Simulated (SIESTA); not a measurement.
## BIr under changes of volume

One of the cells (10.444 Å³/atom); the others are scaled copies at fixed shape and fractional positions:

```xyz
2
Lattice="2.7540 0.0000 0.0000 0.0000 2.7540 0.0000 0.0000 0.0000 2.7540" Properties=species:S:1:pos:R:3 pbc="T T T"
B     1.3770    1.3770    1.3770
Ir    0.0000    0.0000    0.0000
```

The cell was built by a generator and needn't be a form met in nature.

- Program: SIESTA 5.4.2
- Functional: PBE
- Potentials or basis: PseudoDojo 0.4 standard (PBE files)
- Basis: DZP (energy shift 0.003 Ry; two zetas on semicore shells)
- Grid cutoff: 800 Ry
- Energy shift: 0.003 Ry
- k mesh: 10 × 10 × 10
- Occupations: fermi-dirac, width 0.05 eV
- Spin: no spin polarisation

| volume (Å³/atom) | energy over the lowest point (meV/atom) | pressure (GPa) |
| --- | --- | --- |
| 9.625 | 59.96 | 28.9 |
| 9.830 | 29.26 | 19.4 |
| 10.035 | 9.93 | 11.2 |
| 10.444 | 0.00 | -3.2 |
| 10.649 | 8.00 | -9.2 |
| 10.854 | ? | ? |

Question: What does the run at 10.854 Å³/atom give?

Answer: Energy over the lowest point 23.00 meV/atom; pressure -14.3 GPa.

Worked out: A Birch-Murnaghan fit of order 3 (a polynomial in V^(-2/3)) to the other rows has its minimum at 10.35 Å³/atom with B0 = V·E''(V) = 342 GPa and B' = 3.9. It gives 23.44 meV/atom at 10.854 Å³/atom, against the run's 23.00, and -dE/dV = -14.8 GPa, against -14.3.

Energies are extrapolated to zero smearing.

Caveats: short orbitals over semicore shells can move pressures by several GPa; the basis of atomic orbitals isn't converged, which shifts pressures, moduli and gaps.

Run times: 6 timed runs behind this (PBE single point; inputs of 2 atoms) needed 1.8 to 2.3 min of wall time each (median 1.9 min), on one thread of AMD EPYC 7R43 (Zen 3). Launch command of the longest: `siesta BIr.fdf > BIr.out 2>&1`. The hosts were shared with other jobs, which can slow a run.
